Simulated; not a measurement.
# P3O2: a trial structure relaxed

Computed with an electronic-structure code (DFT PBE, scalar-relativistic, plane waves, PAW, unless a step's input says otherwise).

**1. The structure to begin with**

Symmetry: R-3c, No. 167, trigonal system. The conventional cell has a = 5.567 Å, b = 5.567 Å, c = 15.200 Å, α = 90.00°, β = 90.00°, γ = 120.00°. P (site symmetry 2) is surrounded by 4 O at 2.17 to 2.31 Å. Around O (site symmetry 3) lie 6 P at 2.17 to 2.31 Å.

Structure file:

```cif
data_structure
_symmetry_space_group_name_H-M 'P 1'
_symmetry_Int_Tables_number 1
_cell_length_a 6.0001
_cell_length_b 6.0001
_cell_length_c 6.0001
_cell_angle_alpha 55.281
_cell_angle_beta 55.281
_cell_angle_gamma 55.281
_cell_volume 135.99
loop_
_atom_site_label
_atom_site_type_symbol
_atom_site_fract_x
_atom_site_fract_y
_atom_site_fract_z
_atom_site_occupancy
P1 P 0.05625 0.44375 0.75000 1
P2 P 0.75000 0.05625 0.44375 1
P3 P 0.44375 0.75000 0.05625 1
P4 P 0.94375 0.55625 0.25000 1
P5 P 0.25000 0.94375 0.55625 1
P6 P 0.55625 0.25000 0.94375 1
O1 O 0.85218 0.85218 0.85218 1
O2 O 0.64782 0.64782 0.64782 1
O3 O 0.14782 0.14782 0.14782 1
O4 O 0.35218 0.35218 0.35218 1
```

This is candidate A: anti-corundum type (R-3c, No. 167).

(A quick probe on a coarse mesh, which set the mesh and smearing, is not shown.)

**3. Rough relaxation on the coarse mesh (candidate A)**

File input.yaml:

```yaml
crystal:
  lattice:
    - [2.7835765254, 1.6070986562, 5.0665272875]
    - [-2.7835765254, 1.6070986562, 5.0665272875]
    - [0.0, -3.2141973125, 5.0665272875]
  atoms:
    - { symbol: P, position: [0.05625, 0.44375, 0.75] }
    - { symbol: P, position: [0.75, 0.05625, 0.44375] }
    - { symbol: P, position: [0.44375, 0.75, 0.05625] }
    - { symbol: P, position: [0.94375, 0.55625, 0.25] }
    - { symbol: P, position: [0.25, 0.94375, 0.55625] }
    - { symbol: P, position: [0.55625, 0.25, 0.94375] }
    - { symbol: O, position: [0.85218, 0.85218, 0.85218] }
    - { symbol: O, position: [0.64782, 0.64782, 0.64782] }
    - { symbol: O, position: [0.14782, 0.14782, 0.14782] }
    - { symbol: O, position: [0.35218, 0.35218, 0.35218] }
basis:
  ecutwfc: 420
kpoints:
  mp_grid: { grid: [6, 6, 6] }
hamiltonian:
  xc: pbe
scf:
  occupations: { method: gaussian, width: 0.1 }
  lower_state_search: "off"
output:
  forces: true
  stress: true
  eigenvalues: true
relax:
  adjacent_minimum: "off"
  f_tol: 0.04
  max_steps: 70
  cell: { stress_tol: 0.4 }
```

Run with:

```sh
$ dft run input.yaml --threads 1 --pin off --max-ram 2560MiB --backend cpu --events-out ev --progress --plain --runs-dir out
```

What time and memory should one allow on 1 thread of Arm Neoverse V2, shared host?

About 2 min, with a peak of 0.46 GiB.
